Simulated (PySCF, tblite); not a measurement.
# C6H12O2: Lewis adducts, part 2 of 3

tblite 0.8.0 and PySCF 2.14.0. Atoms count from 0.

### Step 8. Optimising the geometry at PBE0-D3(BJ)/ma-def2-SVP

This step treats C6H13O2−, `CC(C)CCOC[O-]`.

The job: settings as JSON, then the geometry in Å.

```
{"job": {"xc": "PBE0", "basis": "ma-def2-SVP", "d3": "d3bj", "grid": 1, "kind": "geom"}, "charge": -1, "multiplicity": 1}
C     -2.264414     0.608025    -0.723931
C     -0.829190     0.415487    -0.229300
C     -0.786472     0.370649     1.293930
C     -0.222839    -0.844705    -0.849835
C      1.257331    -1.046017    -0.478334
O      2.046958     0.053097    -0.765148
C      2.691812     0.676496     0.498556
O      2.277707     0.225175     1.611599
H     -2.301376     0.659549    -1.811783
H     -2.888868    -0.225151    -0.400406
H     -2.689471     1.527382    -0.322359
H     -0.220614     1.261672    -0.562177
H      0.256389     0.339842     1.625950
H     -1.309970    -0.510374     1.667059
H     -1.260158     1.258672     1.713339
H     -0.301890    -0.769902    -1.940256
H     -0.784484    -1.728883    -0.527914
H      1.635686    -1.932638    -1.025505
H      1.346691    -1.239723     0.605597
H      3.794090     0.508229     0.275295
H      2.496555     1.773590     0.289943
```

Log:

```text
step   0  E = -386.21210125  max force = 0.016038
step   1  E = -386.21527386  max force = 0.003709
step   2  E = -386.21542469  max force = 0.002081
step   3  E = -386.21557750  max force = 0.003785
step   4  E = -386.21580736  max force = 0.003263
step   5  E = -386.21201595  max force = 0.016804
step   6  E = -386.21570081  max force = 0.006757
step   7  E = -386.21618230  max force = 0.002395
step   8  E = -386.21624150  max force = 0.001027
step   9  E = -386.21627188  max force = 0.001463
step  10  E = -386.21628980  max force = 0.000753
step  11  E = -386.21630634  max force = 0.000290
step  12  E = -386.21631216  max force = 0.000441
optimisation converged
```

Run time: 4.4 min. Hardware: 1 thread of Arm Neoverse V1, shared host; peak memory 0.93 GiB.

Step by step: (the energy doesn't fall at every step)

| step | energy from step 0 (eV) | largest force component (eV/Å) |
| --- | --- | --- |
| 0 | 0.0000 | 0.8247 |
| 1 | -0.0863 | 0.1907 |
| 2 | -0.0904 | 0.1070 |
| 3 | -0.0946 | 0.1946 |
| 4 | -0.1008 | 0.1678 |
| 5 | 0.0023 | 0.8641 |
| 6 | -0.0979 | 0.3475 |
| 7 | -0.1111 | 0.1232 |
| 8 | -0.1127 | 0.0528 |
| 9 | -0.1135 | 0.0752 |
| 10 | -0.1140 | 0.0387 |
| 11 | -0.1144 | 0.0149 |
| 12 | -0.1146 | 0.0227 |

Distances of close pairs at the start and the end, largest changes first:

| bond | before (Å) | after (Å) | change (Å) |
| --- | --- | --- | --- |
| O5–C6 | 1.550 | 1.524 | -0.025 |
| C6–O7 | 1.270 | 1.289 | +0.018 |
| C2–H13 | 1.091 | 1.106 | +0.016 |
| C3–C4 | 1.539 | 1.524 | -0.015 |
| C0–H9 | 1.090 | 1.105 | +0.015 |
| C0–H8 | 1.090 | 1.104 | +0.014 |
| C0–H10 | 1.090 | 1.103 | +0.014 |
| C2–H14 | 1.090 | 1.104 | +0.014 |

The end geometry stands in the next job.

| at the end point | value |
| --- | --- |
| point group (found at 0.08 Å tolerance) | C1 |
| rotational constants (GHz, main isotopes) | 3.493, 1.173, 1.000 |

### Step 9. Single point (C6H13O2−): wB97X-D3(BJ)/ma-def2-SVP

Geometry: PBE0-D3(BJ)/ma-def2-SVP.

The job: settings as JSON, then the geometry in Å.

```
{"job": {"kind": "sp", "xc": "wB97X", "basis": "ma-def2-SVP", "d3": "d3bj", "grid": 2}, "charge": -1, "multiplicity": 1}
C     -2.382946     0.541862    -0.654267
C     -0.937290     0.427658    -0.181004
C     -0.837201     0.361362     1.338793
C     -0.237720    -0.753357    -0.856187
C      1.227970    -0.910108    -0.468418
O      1.935331     0.252233    -0.725322
C      2.928877     0.596135     0.378555
O      2.445832     0.567045     1.573044
H     -2.446497     0.622300    -1.753154
H     -2.969724    -0.344981    -0.352945
H     -2.880754     1.427172    -0.223028
H     -0.389735     1.331056    -0.502344
H      0.219738     0.436617     1.658565
H     -1.263250    -0.585246     1.721735
H     -1.399128     1.190320     1.803889
H     -0.313742    -0.629920    -1.953297
H     -0.775567    -1.691226    -0.607535
H      1.653606    -1.778698    -1.027695
H      1.299551    -1.151090     0.610291
H      3.776890    -0.137457     0.173918
H      3.269752     1.596188    -0.018069
```

Log:

```text
coarse grid: 16752 points
cycle   1  E = -386.5318289872  dE =  9.850e-01  |g| = 1.003e+00  |ddm| = 4.943e+00
cycle   2  E = -386.4468425754  dE =  8.499e-02  |g| = 1.268e+00  |ddm| = 5.251e+00
cycle   3  E = -386.7487765146  dE = -3.019e-01  |g| = 9.427e-02  |ddm| = 4.083e+00
cycle   4  E = -386.7498668572  dE = -1.090e-03  |g| = 6.973e-02  |ddm| = 2.489e-01
cycle   5  E = -386.7507778258  dE = -9.110e-04  |g| = 9.990e-03  |ddm| = 1.288e-01
cycle   6  E = -386.7508017109  dE = -2.389e-05  |g| = 3.007e-03  |ddm| = 5.476e-02
cycle   7  E = -386.7508044417  dE = -2.731e-06  |g| = 5.949e-04  |ddm| = 1.703e-02
final grid: 159504 points
cycle   8  E = -386.8178894242  dE = -3.214e-05  |g| = 7.199e-03  |ddm| = 5.147e-02
cycle   9  E = -386.8178880249  dE =  1.399e-06  |g| = 8.068e-03  |ddm| = 1.676e-02
cycle  10  E = -386.8178995966  dE = -1.157e-05  |g| = 3.277e-04  |ddm| = 8.437e-03
cycle  11  E = -386.8178996300  dE = -3.341e-08  |g| = 1.993e-04  |ddm| = 1.740e-03
cycle  12  E = -386.8178996419  dE = -1.189e-08  |g| = 3.032e-05  |ddm| = 7.172e-04
cycle  13  E = -386.8178996424  dE = -4.731e-10  |g| = 2.211e-05  |ddm| = 2.844e-04
converged SCF energy = -386.8178996424
```

It took 18 s on 1 thread of Arm Neoverse V1, shared host; peak memory 1 GiB.

### Step 10. Single point (C6H13O2−): wB97X-D3(BJ)/ma-def2-SVP in dichloromethane

Geometry: PBE0-D3(BJ)/ma-def2-SVP.

Settings changed since step 9:

```diff
@@ -1,2 +1,2 @@
-{"job": {"kind": "sp", "xc": "wB97X", "basis": "ma-def2-SVP", "d3": "d3bj", "grid": 2}, "charge": -1, "multiplicity": 1}
+{"job": {"kind": "sp", "xc": "wB97X", "basis": "ma-def2-SVP", "d3": "d3bj", "grid": 2, "solvent": "dichloromethane"}, "charge": -1, "multiplicity": 1}
 C     -2.382946     0.541862    -0.654267
```

Log:

```text
final grid: 159504 points
cycle   1  E = -386.9030975851  dE = -3.560e-03  |g| = 3.560e-02  |ddm| = 6.656e-01
cycle   2  E = -386.9033995779  dE = -3.020e-04  |g| = 3.136e-02  |ddm| = 1.816e-01
cycle   3  E = -386.9035965016  dE = -1.969e-04  |g| = 6.695e-03  |ddm| = 4.511e-02
cycle   4  E = -386.9036196022  dE = -2.310e-05  |g| = 3.220e-03  |ddm| = 4.258e-02
cycle   5  E = -386.9036234781  dE = -3.876e-06  |g| = 9.158e-04  |ddm| = 1.625e-02
cycle   6  E = -386.9036237775  dE = -2.994e-07  |g| = 3.727e-04  |ddm| = 4.865e-03
cycle   7  E = -386.9036238382  dE = -6.066e-08  |g| = 1.165e-04  |ddm| = 2.604e-03
cycle   8  E = -386.9036238488  dE = -1.063e-08  |g| = 2.330e-05  |ddm| = 1.455e-03
cycle   9  E = -386.9036238493  dE = -5.373e-10  |g| = 9.678e-06  |ddm| = 2.646e-04
converged SCF energy = -386.9036238493
```

Wall time 20 s (1 thread of Arm Neoverse V1, shared host); peak memory 1.3 GiB.

### Step 11. Single point (C₆H₁₂O₂): wB97X-D3(BJ)/ma-def2-SVP in dichloromethane

Geometry: PBE0-D3(BJ)/ma-def2-SVP.

The job: settings as JSON, then the geometry in Å.

```
{"job": {"kind": "sp", "xc": "wB97X", "basis": "ma-def2-SVP", "d3": "d3bj", "grid": 2, "solvent": "dichloromethane"}, "charge": 0, "multiplicity": 1}
C     -2.052176     0.783482    -0.765789
C     -0.741933     0.405731    -0.082525
C     -0.941877     0.203114     1.415477
C     -0.135657    -0.825384    -0.760825
C      1.257740    -1.218536    -0.315476
O      2.219618    -0.231226    -0.712911
C      2.728897     0.576652     0.208885
O      2.479269     0.567252     1.383008
H     -1.906790     0.993150    -1.837254
H     -2.788811    -0.033555    -0.682354
H     -2.498224     1.678915    -0.305851
H     -0.040519     1.249417    -0.221560
H      0.008059     0.016226     1.936700
H     -1.620583    -0.645111     1.609564
H     -1.391412     1.097605     1.873796
H     -0.118912    -0.673140    -1.853610
H     -0.793605    -1.695722    -0.581250
H      1.572223    -2.145687    -0.815337
H      1.322529    -1.363581     0.772367
H      3.439430     1.278326    -0.273724
```

Log:

```text
final grid: 154128 points
cycle   1  E = -386.2223546877  dE = -5.976e-04  |g| = 2.346e-02  |ddm| = 2.197e-01
cycle   2  E = -386.2223608984  dE = -6.211e-06  |g| = 2.644e-02  |ddm| = 5.918e-02
cycle   3  E = -386.2224881380  dE = -1.272e-04  |g| = 3.308e-03  |ddm| = 2.277e-02
cycle   4  E = -386.2224924901  dE = -4.352e-06  |g| = 1.852e-03  |ddm| = 1.211e-02
cycle   5  E = -386.2224934041  dE = -9.140e-07  |g| = 3.375e-04  |ddm| = 3.527e-03
cycle   6  E = -386.2224934539  dE = -4.976e-08  |g| = 7.987e-05  |ddm| = 9.717e-04
cycle   7  E = -386.2224934584  dE = -4.566e-09  |g| = 3.316e-05  |ddm| = 4.332e-04
converged SCF energy = -386.2224934584
```

It took 16 s on 1 thread of Arm Neoverse V1, shared host; peak memory 1.2 GiB.

### Step 12. Single point (C6H12FO2−): wB97X-D3(BJ)/ma-def2-SVP

Geometry: PBE0-D3(BJ)/ma-def2-SVP.

The job: settings as JSON, then the geometry in Å.

```
{"job": {"kind": "sp", "xc": "wB97X", "basis": "ma-def2-SVP", "d3": "d3bj", "grid": 2}, "charge": -1, "multiplicity": 1}
C     -2.219452     0.731427    -0.662948
C     -0.816522     0.453058    -0.132926
C     -0.797142     0.355741     1.388655
C     -0.226193    -0.791462    -0.797834
C      1.205270    -1.107699    -0.392003
O      2.043201    -0.032029    -0.689182
C      2.987212     0.307217     0.353741
O      2.568644     0.313362     1.529955
H     -2.223958     0.833117    -1.761090
H     -2.910038    -0.091012    -0.404059
H     -2.636940     1.659365    -0.237523
H     -0.162421     1.296770    -0.415071
H      0.240095     0.299369     1.759003
H     -1.350218    -0.537215     1.733681
H     -1.275737     1.239394     1.844053
H     -0.266382    -0.659259    -1.894978
H     -0.862774    -1.668450    -0.564882
H      1.545707    -2.018290    -0.927273
H      1.259494    -1.323457     0.689418
H      3.500009     1.206890    -0.066779
F      4.078424    -0.734742     0.136069
```

Log:

```text
coarse grid: 17216 points
cycle   1  E = -485.7185083906  dE =  1.129e+00  |g| = 1.077e+00  |ddm| = 5.047e+00
cycle   2  E = -485.6930998789  dE =  2.541e-02  |g| = 1.229e+00  |ddm| = 2.453e+00
cycle   3  E = -485.9522141206  dE = -2.591e-01  |g| = 9.177e-02  |ddm| = 1.362e+00
cycle   4  E = -485.9532122817  dE = -9.982e-04  |g| = 6.593e-02  |ddm| = 1.792e-01
cycle   5  E = -485.9540123551  dE = -8.001e-04  |g| = 7.825e-03  |ddm| = 8.113e-02
cycle   6  E = -485.9540281496  dE = -1.579e-05  |g| = 2.611e-03  |ddm| = 2.773e-02
cycle   7  E = -485.9540299546  dE = -1.805e-06  |g| = 8.677e-04  |ddm| = 7.266e-03
final grid: 165736 points
cycle   8  E = -486.0371223570  dE = -3.731e-05  |g| = 7.679e-03  |ddm| = 5.452e-02
cycle   9  E = -486.0371198137  dE =  2.543e-06  |g| = 8.913e-03  |ddm| = 1.570e-02
cycle  10  E = -486.0371333718  dE = -1.356e-05  |g| = 5.337e-04  |ddm| = 7.605e-03
cycle  11  E = -486.0371334195  dE = -4.770e-08  |g| = 3.026e-04  |ddm| = 1.178e-03
cycle  12  E = -486.0371334382  dE = -1.876e-08  |g| = 7.084e-05  |ddm| = 5.830e-04
cycle  13  E = -486.0371334393  dE = -1.102e-09  |g| = 1.720e-05  |ddm| = 1.383e-04
converged SCF energy = -486.0371334393
```

Wall time 21 s (1 thread of Arm Neoverse V1, shared host); peak memory 1.1 GiB.

### Step 13. Single point (C6H12FO2−): wB97X-D3(BJ)/ma-def2-SVP in dichloromethane

Geometry: PBE0-D3(BJ)/ma-def2-SVP.

Settings changed since step 12:

```diff
@@ -1,2 +1,2 @@
-{"job": {"kind": "sp", "xc": "wB97X", "basis": "ma-def2-SVP", "d3": "d3bj", "grid": 2}, "charge": -1, "multiplicity": 1}
+{"job": {"kind": "sp", "xc": "wB97X", "basis": "ma-def2-SVP", "d3": "d3bj", "grid": 2, "solvent": "dichloromethane"}, "charge": -1, "multiplicity": 1}
 C     -2.219452     0.731427    -0.662948
```

Log:

```text
final grid: 165736 points
cycle   1  E = -486.1225984510  dE = -3.293e-03  |g| = 2.881e-02  |ddm| = 5.858e-01
cycle   2  E = -486.1228970963  dE = -2.986e-04  |g| = 1.974e-02  |ddm| = 1.603e-01
cycle   3  E = -486.1229817597  dE = -8.466e-05  |g| = 6.526e-03  |ddm| = 3.623e-02
cycle   4  E = -486.1229988014  dE = -1.704e-05  |g| = 2.927e-03  |ddm| = 3.197e-02
cycle   5  E = -486.1230012631  dE = -2.462e-06  |g| = 7.059e-04  |ddm| = 9.928e-03
cycle   6  E = -486.1230013957  dE = -1.326e-07  |g| = 2.643e-04  |ddm| = 2.266e-03
cycle   7  E = -486.1230014190  dE = -2.333e-08  |g| = 7.021e-05  |ddm| = 1.233e-03
cycle   8  E = -486.1230014221  dE = -3.088e-09  |g| = 1.614e-05  |ddm| = 6.351e-04
converged SCF energy = -486.1230014221
```

Wall time 20 s (1 thread of Arm Neoverse V1, shared host); peak memory 1.3 GiB.

### Step 14. Lewis adducts: wB97X-D3(BJ)/ma-def2-SVP

This step combines the energies above: geometries from PBE0-D3(BJ)/ma-def2-SVP, zero-point and thermal terms from GFN2-xTB.

The job: settings as JSON, then the geometry in Å.

```
{"job": {"kind": "la", "atoms": [6], "partners": ["H-", "F-"], "geom": {"xc": "PBE0", "basis": "ma-def2-SVP", "d3": "d3bj", "grid": 1}, "level": {"xc": "wB97X", "basis": "ma-def2-SVP", "d3": "d3bj", "solvents": ["dichloromethane"]}}, "charge": 0, "multiplicity": 1}
C     -2.052176     0.783482    -0.765789
C     -0.741933     0.405731    -0.082525
C     -0.941877     0.203114     1.415477
C     -0.135657    -0.825384    -0.760825
C      1.257740    -1.218536    -0.315476
O      2.219618    -0.231226    -0.712911
C      2.728897     0.576652     0.208885
O      2.479269     0.567252     1.383008
H     -1.906790     0.993150    -1.837254
H     -2.788811    -0.033555    -0.682354
H     -2.498224     1.678915    -0.305851
H     -0.040519     1.249417    -0.221560
H      0.008059     0.016226     1.936700
H     -1.620583    -0.645111     1.609564
H     -1.391412     1.097605     1.873796
H     -0.118912    -0.673140    -1.853610
H     -0.793605    -1.695722    -0.581250
H      1.572223    -2.145687    -0.815337
H      1.322529    -1.363581     0.772367
H      3.439430     1.278326    -0.273724
```

Output (the driver's rows laid out field by field):

```text
Lewis adducts, wB97X-D3(BJ)/ma-def2-SVP // PBE0-D3(BJ)/ma-def2-SVP

row 1
  formula                 C6H13O2
  charge                  -1
  multiplicity            1
  smiles                  CC(C)CCOC[O-]
  kept                    yes
  pieces                  1
  point_group             C1
  partner                 H-
  start_atom              6
  bound_to                6 C 1.129
  nearest                 6 C 1.129
  parent_bonds_kept       yes
  electronic              164.22
  enthalpy                151.17
  free_energy             119.77
  solution                dichloromethane 65.38
  partner_charge          0.032

row 2
  formula                 C6H12FO2
  charge                  -1
  multiplicity            1
  smiles                  CC(C)CCO[C@@H]([O-])F
  kept                    yes
  pieces                  1
  point_group             C1
  partner                 F-
  start_atom              6
  bound_to                6 C 1.524
  nearest                 6 C 1.524
  parent_bonds_kept       yes
  faults                  thermal_terms_from_another_structure
  electronic              97.21
  enthalpy                98.02
  free_energy             60.76
  solution                dichloromethane -29.47
  partner_charge          -0.512
```

It took 11 min on 1 thread of Arm Neoverse V1, shared host.

Some single points behind these values are not shown above.

Energy given off on binding (kJ/mol, gas phase, 298 K for the thermal columns):

| partner | nearest atom | electronic | enthalpy | free energy |
| --- | --- | --- | --- | --- |
| H- | C6, 1.13 Å | 164.2 | 151.2 | 119.8 |
| F- | C6, 1.52 Å | 97.2 | 98.0 | 60.8 |

Enthalpies in a continuum (kJ/mol, same sign): dichloromethane: H- 65.4, F- -29.5.

The driver flags rows whose values are rough: thermal terms taken from another structure (F-).

### Step 15. Single point (C₆H₁₂O₂): r2SCAN-D3(BJ)/pcseg-1

Geometry: PBE0-D3(BJ)/ma-def2-SVP.

Settings changed since step 14:

```diff
@@ -1,2 +1,2 @@
-{"job": {"kind": "la", "atoms": [6], "partners": ["H-", "F-"], "geom": {"xc": "PBE0", "basis": "ma-def2-SVP", "d3": "d3bj", "grid": 1}, "level": {"xc": "wB97X", "basis": "ma-def2-SVP", "d3": "d3bj", "solvents": ["dichloromethane"]}}, "charge": 0, "multiplicity": 1}
+{"job": {"kind": "sp", "xc": "r2SCAN", "basis": "pcseg-1", "d3": "d3bj", "grid": 3, "scf": {"diis_space": 4}}, "charge": 0, "multiplicity": 1}
 C     -2.052176     0.783482    -0.765789
```

Log:

```text
final grid: 230568 points
cycle   1  E = -385.8560731172  dE =  7.141e-01  |g| = 8.905e-01  |ddm| = 4.208e+00
cycle   2  E = -385.2942893642  dE =  5.618e-01  |g| = 1.863e+00  |ddm| = 2.100e+00
cycle   3  E = -385.9815728248  dE = -6.873e-01  |g| = 4.443e-01  |ddm| = 1.642e+00
cycle   4  E = -386.0213952113  dE = -3.982e-02  |g| = 1.085e-01  |ddm| = 4.133e-01
cycle   5  E = -386.0232533945  dE = -1.858e-03  |g| = 4.262e-02  |ddm| = 9.590e-02
cycle   6  E = -386.0236422257  dE = -3.888e-04  |g| = 1.038e-02  |ddm| = 3.974e-02
cycle   7  E = -386.0236666803  dE = -2.445e-05  |g| = 2.432e-03  |ddm| = 1.283e-02
cycle   8  E = -386.0236661157  dE =  5.646e-07  |g| = 3.100e-03  |ddm| = 4.679e-03
cycle   9  E = -386.0236680823  dE = -1.967e-06  |g| = 5.174e-04  |ddm| = 2.554e-03
cycle  10  E = -386.0236681334  dE = -5.107e-08  |g| = 1.379e-04  |ddm| = 4.553e-04
cycle  11  E = -386.0236681353  dE = -1.967e-09  |g| = 1.167e-04  |ddm| = 2.061e-04
cycle  12  E = -386.0236681373  dE = -1.940e-09  |g| = 7.044e-05  |ddm| = 1.380e-04
converged SCF energy = -386.0236681373
```

It took 41 s on 1 thread of Arm Neoverse V1, shared host; peak memory 0.74 GiB.

### Step 16. Single point (C₆H₁₃O₂−): r2SCAN-D3(BJ)/pcseg-1

Geometry: PBE0-D3(BJ)/ma-def2-SVP.

The job: settings as JSON, then the geometry in Å.

```
{"job": {"kind": "sp", "xc": "r2SCAN", "basis": "pcseg-1", "d3": "d3bj", "grid": 3, "scf": {"diis_space": 4}}, "charge": -1, "multiplicity": 1}
C     -2.382946     0.541862    -0.654267
C     -0.937290     0.427658    -0.181004
C     -0.837201     0.361362     1.338793
C     -0.237720    -0.753357    -0.856187
C      1.227970    -0.910108    -0.468418
O      1.935331     0.252233    -0.725322
C      2.928877     0.596135     0.378555
O      2.445832     0.567045     1.573044
H     -2.446497     0.622300    -1.753154
H     -2.969724    -0.344981    -0.352945
H     -2.880754     1.427172    -0.223028
H     -0.389735     1.331056    -0.502344
H      0.219738     0.436617     1.658565
H     -1.263250    -0.585246     1.721735
H     -1.399128     1.190320     1.803889
H     -0.313742    -0.629920    -1.953297
H     -0.775567    -1.691226    -0.607535
H      1.653606    -1.778698    -1.027695
H      1.299551    -1.151090     0.610291
H      3.776890    -0.137457     0.173918
H      3.269752     1.596188    -0.018069
```

Log:

```text
final grid: 240376 points
cycle   1  E = -386.3447828411  dE =  5.539e-01  |g| = 1.085e+00  |ddm| = 4.269e+00
cycle   2  E = -381.8095941970  dE =  4.535e+00  |g| = 3.333e+00  |ddm| = 1.558e+01
cycle   3  E = -386.4346890515  dE = -4.625e+00  |g| = 8.193e-01  |ddm| = 1.549e+01
cycle   4  E = -386.5987606715  dE = -1.641e-01  |g| = 2.447e-01  |ddm| = 1.180e+00
cycle   5  E = -386.6035784189  dE = -4.818e-03  |g| = 2.070e-01  |ddm| = 5.645e-01
cycle   6  E = -386.6118998717  dE = -8.321e-03  |g| = 3.694e-02  |ddm| = 2.447e-01
cycle   7  E = -386.6121854908  dE = -2.856e-04  |g| = 1.665e-02  |ddm| = 6.008e-02
cycle   8  E = -386.6122443301  dE = -5.884e-05  |g| = 4.301e-03  |ddm| = 2.117e-02
cycle   9  E = -386.6122443940  dE = -6.392e-08  |g| = 4.461e-03  |ddm| = 1.245e-02
cycle  10  E = -386.6122479393  dE = -3.545e-06  |g| = 2.321e-03  |ddm| = 7.458e-03
cycle  11  E = -386.6122487808  dE = -8.415e-07  |g| = 1.021e-03  |ddm| = 3.126e-03
cycle  12  E = -386.6122489543  dE = -1.736e-07  |g| = 5.328e-04  |ddm| = 1.507e-03
cycle  13  E = -386.6122489836  dE = -2.924e-08  |g| = 4.315e-04  |ddm| = 9.420e-04
cycle  14  E = -386.6122490197  dE = -3.615e-08  |g| = 1.316e-04  |ddm| = 4.122e-04
cycle  15  E = -386.6122490204  dE = -7.360e-10  |g| = 1.229e-04  |ddm| = 2.906e-04
cycle  16  E = -386.6122490217  dE = -1.247e-09  |g| = 9.792e-05  |ddm| = 2.050e-04
converged SCF energy = -386.6122490217
```

Run time: 57 s. Hardware: 1 thread of Arm Neoverse V1, shared host; peak memory 0.74 GiB.

### Step 17. Single point (H−): r2SCAN-D3(BJ)/aug-cc-pVQZ

Geometry: atom.

The job: settings as JSON, then the geometry in Å.

```
{"job": {"kind": "sp", "xc": "r2SCAN", "basis": "aug-cc-pVQZ", "d3": "d3bj", "grid": 3, "scf": {"diis_space": 4}}, "charge": -1, "multiplicity": 1}
H      0.000000     0.000000     0.000000
```

Log:

```text
final grid: 9808 points
cycle   1  E = -0.4576438203  dE = -1.891e-02  |g| = 2.656e-01  |ddm| = 6.191e-01
cycle   2  E = -0.4839360851  dE = -2.629e-02  |g| = 2.083e-01  |ddm| = 1.948e+00
cycle   3  E = -0.5306831507  dE = -4.675e-02  |g| = 3.124e-02  |ddm| = 1.102e+00
cycle   4  E = -0.5327120808  dE = -2.029e-03  |g| = 1.919e-02  |ddm| = 3.536e-01
cycle   5  E = -0.5329413136  dE = -2.292e-04  |g| = 6.306e-04  |ddm| = 6.888e-02
cycle   6  E = -0.5329419962  dE = -6.826e-07  |g| = 1.061e-04  |ddm| = 9.332e-03
cycle   7  E = -0.5329420050  dE = -8.751e-09  |g| = 4.186e-06  |ddm| = 3.926e-04
converged SCF energy = -0.5329420050
```

Wall time 0.18 s (1 thread of Arm Neoverse V1, shared host).

(Continued in part 3 of 3.)
